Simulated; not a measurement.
**Sr: LDA, GGA and meta-GGA on one cell**

How much do pressure and electronic structure of Sr hang on the functional? The cell is held and solved under LDA, PBEsol, r²SCAN. Some runs scale the volume too.

Computed with an electronic-structure code (DFT, scalar-relativistic, functionals as named in each step, unless a step's input says otherwise).

## Step 1: The system as given

It takes space group Fm-3m (No. 225, cubic). The conventional cell has a = 6.085 Å, b = 6.085 Å, c = 6.085 Å, α = 90.00°, β = 90.00°, γ = 90.00°. Sr (site symmetry m-3m) has 12 Sr at 4.30 Å as nearest neighbours.

Structure file:

```cif
data_structure
_symmetry_space_group_name_H-M 'Fm-3m'
_symmetry_Int_Tables_number 225
_cell_length_a 6.0847
_cell_length_b 6.0847
_cell_length_c 6.0847
_cell_angle_alpha 90.000
_cell_angle_beta 90.000
_cell_angle_gamma 90.000
_cell_volume 225.28
loop_
_atom_site_label
_atom_site_type_symbol
_atom_site_symmetry_multiplicity
_atom_site_Wyckoff_symbol
_atom_site_fract_x
_atom_site_fract_y
_atom_site_fract_z
_atom_site_occupancy
Sr1 Sr 4 a 0.00000 0.00000 0.00000 1
```

The file gives the conventional cell by its symmetry; the runs use the cell typed in the input.

## Step 2: LDA, LAPW

Input file input.yaml:

```yaml
crystal:
  lattice:
    - [0.0, 3.04235, 3.04235]
    - [3.04235, 0.0, 3.04235]
    - [3.04235, 3.04235, 0.0]
  atoms:
    - { symbol: Sr, position: [0.0, 0.0, 0.0] }
kpoints:
  mp_grid: { grid: [10, 10, 10] }
  band_path:
    path:
      - [0.0, 0.0, 0.0]
      - [0.5, 0.0, 0.5]
      - [0.625, 0.25, 0.625]
      - [0.375, 0.375, 0.75]
      - [0.0, 0.0, 0.0]
      - [0.5, 0.5, 0.5]
      - [0.5, 0.25, 0.75]
      - [0.5, 0.0, 0.5]
    npoints: 5
scf:
  occupations: { method: fermi_dirac, width: 0.08 }
hamiltonian:
  xc: lda
  pseudopotentials: { kind: all_electron, lapw: { basis_error: 0.0005 } }
output:
  forces: true
  stress: true
  eigenvalues: true
```

## Step 3: LDA, PAW

input.yaml: that of step 2 with these lines changed.

```diff
@@ -24,3 +24,3 @@
   xc: lda
-  pseudopotentials: { kind: all_electron, lapw: { basis_error: 0.0005 } }
+  pseudopotentials: { kind: paw }
 output:
@@ -29 +29,2 @@
   eigenvalues: true
+  efg: { contact_densities: true }
```

## Step 4: LDA, LAPW, volume × 0.96

Input file input.yaml:

```yaml
crystal:
  lattice:
    - [0.0, 3.0012321217, 3.0012321217]
    - [3.0012321217, 0.0, 3.0012321217]
    - [3.0012321217, 3.0012321217, 0.0]
  atoms:
    - { symbol: Sr, position: [0.0, 0.0, 0.0] }
kpoints:
  mp_grid: { grid: [10, 10, 10] }
scf:
  occupations: { method: fermi_dirac, width: 0.08 }
hamiltonian:
  xc: lda
  pseudopotentials: { kind: all_electron, lapw: { basis_error: 0.0005 } }
output:
  forces: true
  stress: true
  eigenvalues: true
```

## Step 5: LDA, PAW, volume × 0.96

input.yaml: that of step 4 with these lines changed.

```diff
@@ -13,3 +13,3 @@
   xc: lda
-  pseudopotentials: { kind: all_electron, lapw: { basis_error: 0.0005 } }
+  pseudopotentials: { kind: paw }
 output:
@@ -18 +18,2 @@
   eigenvalues: true
+  efg: { contact_densities: true }
```

## Step 6: PBEsol, LAPW

Input file input.yaml:

```yaml
crystal:
  lattice:
    - [0.0, 3.04235, 3.04235]
    - [3.04235, 0.0, 3.04235]
    - [3.04235, 3.04235, 0.0]
  atoms:
    - { symbol: Sr, position: [0.0, 0.0, 0.0] }
kpoints:
  mp_grid: { grid: [10, 10, 10] }
  band_path:
    path:
      - [0.0, 0.0, 0.0]
      - [0.5, 0.0, 0.5]
      - [0.625, 0.25, 0.625]
      - [0.375, 0.375, 0.75]
      - [0.0, 0.0, 0.0]
      - [0.5, 0.5, 0.5]
      - [0.5, 0.25, 0.75]
      - [0.5, 0.0, 0.5]
    npoints: 5
scf:
  occupations: { method: fermi_dirac, width: 0.08 }
hamiltonian:
  xc: pbesol
  pseudopotentials: { kind: all_electron, lapw: { basis_error: 0.0005 } }
output:
  forces: true
  stress: true
  eigenvalues: true
```

## Step 7: PBEsol, PAW

input.yaml: that of step 6 with these lines changed.

```diff
@@ -24,3 +24,3 @@
   xc: pbesol
-  pseudopotentials: { kind: all_electron, lapw: { basis_error: 0.0005 } }
+  pseudopotentials: { kind: paw }
 output:
@@ -29 +29,2 @@
   eigenvalues: true
+  efg: { contact_densities: true }
```

## Step 8: PBEsol, LAPW, volume × 0.96

Input file input.yaml:

```yaml
crystal:
  lattice:
    - [0.0, 3.0012321217, 3.0012321217]
    - [3.0012321217, 0.0, 3.0012321217]
    - [3.0012321217, 3.0012321217, 0.0]
  atoms:
    - { symbol: Sr, position: [0.0, 0.0, 0.0] }
kpoints:
  mp_grid: { grid: [10, 10, 10] }
scf:
  occupations: { method: fermi_dirac, width: 0.08 }
hamiltonian:
  xc: pbesol
  pseudopotentials: { kind: all_electron, lapw: { basis_error: 0.0005 } }
output:
  forces: true
  stress: true
  eigenvalues: true
```

## Step 9: PBEsol, PAW, volume × 0.96

input.yaml: that of step 8 with these lines changed.

```diff
@@ -13,3 +13,3 @@
   xc: pbesol
-  pseudopotentials: { kind: all_electron, lapw: { basis_error: 0.0005 } }
+  pseudopotentials: { kind: paw }
 output:
@@ -18 +18,2 @@
   eigenvalues: true
+  efg: { contact_densities: true }
```

## Step 10: r²SCAN, LAPW

Input file input.yaml:

```yaml
crystal:
  lattice:
    - [0.0, 3.04235, 3.04235]
    - [3.04235, 0.0, 3.04235]
    - [3.04235, 3.04235, 0.0]
  atoms:
    - { symbol: Sr, position: [0.0, 0.0, 0.0] }
kpoints:
  mp_grid: { grid: [10, 10, 10] }
  band_path:
    path:
      - [0.0, 0.0, 0.0]
      - [0.5, 0.0, 0.5]
      - [0.625, 0.25, 0.625]
      - [0.375, 0.375, 0.75]
      - [0.0, 0.0, 0.0]
      - [0.5, 0.5, 0.5]
      - [0.5, 0.25, 0.75]
      - [0.5, 0.0, 0.5]
    npoints: 5
scf:
  occupations: { method: fermi_dirac, width: 0.08 }
hamiltonian:
  xc: r2scan
  pseudopotentials: { kind: all_electron, lapw: { basis_error: 0.0005 } }
output:
  forces: true
  stress: true
  eigenvalues: true
```

## Step 11: r²SCAN, PAW

input.yaml: that of step 10 with these lines changed.

```diff
@@ -24,3 +24,3 @@
   xc: r2scan
-  pseudopotentials: { kind: all_electron, lapw: { basis_error: 0.0005 } }
+  pseudopotentials: { kind: paw }
 output:
@@ -29 +29,2 @@
   eigenvalues: true
+  efg: { contact_densities: true }
```

## Step 12: r²SCAN, LAPW, volume × 0.96

Input file input.yaml:

```yaml
crystal:
  lattice:
    - [0.0, 3.0012321217, 3.0012321217]
    - [3.0012321217, 0.0, 3.0012321217]
    - [3.0012321217, 3.0012321217, 0.0]
  atoms:
    - { symbol: Sr, position: [0.0, 0.0, 0.0] }
kpoints:
  mp_grid: { grid: [10, 10, 10] }
scf:
  occupations: { method: fermi_dirac, width: 0.08 }
hamiltonian:
  xc: r2scan
  pseudopotentials: { kind: all_electron, lapw: { basis_error: 0.0005 } }
output:
  forces: true
  stress: true
  eigenvalues: true
```

## Step 13: r²SCAN, PAW, volume × 0.96

input.yaml: that of step 12 with these lines changed.

```diff
@@ -13,3 +13,3 @@
   xc: r2scan
-  pseudopotentials: { kind: all_electron, lapw: { basis_error: 0.0005 } }
+  pseudopotentials: { kind: paw }
 output:
@@ -18 +18,2 @@
   eigenvalues: true
+  efg: { contact_densities: true }
```

(Steps that only read results are left out.)

Before running it: what results should come out? Wanted: pressure, LDA; pressure, PBEsol; pressure, r²SCAN; pressure, LDA, LAPW, volume × 0.96; pressure, PBEsol, LAPW, volume × 0.96; pressure, r²SCAN, LAPW, volume × 0.96.

As calculated:

```
                             quantity      value
                 pressure, LDA (LAPW)  -1.55 GPa
              pressure, PBEsol (LAPW)  -0.85 GPa
              pressure, r²SCAN (LAPW)   0.11 GPa
   pressure, LDA, LAPW, volume × 0.96  -1.20 GPa
pressure, PBEsol, LAPW, volume × 0.96  -0.43 GPa
pressure, r²SCAN, LAPW, volume × 0.96   0.64 GPa
```

At the same cell the pressure rises in the order LDA (-1.6 GPa) < PBEsol (-0.8 GPa) < r²SCAN (0.1 GPa) (LAPW): the lower it is, the smaller the cell that the functional wants. A straight line through the two r²SCAN volumes puts zero pressure near 56.77 Å³/atom. Over the pairs set side by side here (LDA, LDA, PBEsol, PBEsol, r²SCAN, r²SCAN), PAW stays within 0.01 GPa of LAPW.

Run times: 12 timed runs behind this needed 1.8 to 5.2 s of wall time each (median 2.4 s), on one thread of Intel Xeon Platinum 8488C (Sapphire Rapids), where recorded. Some hosts were shared, and the program was a development build.
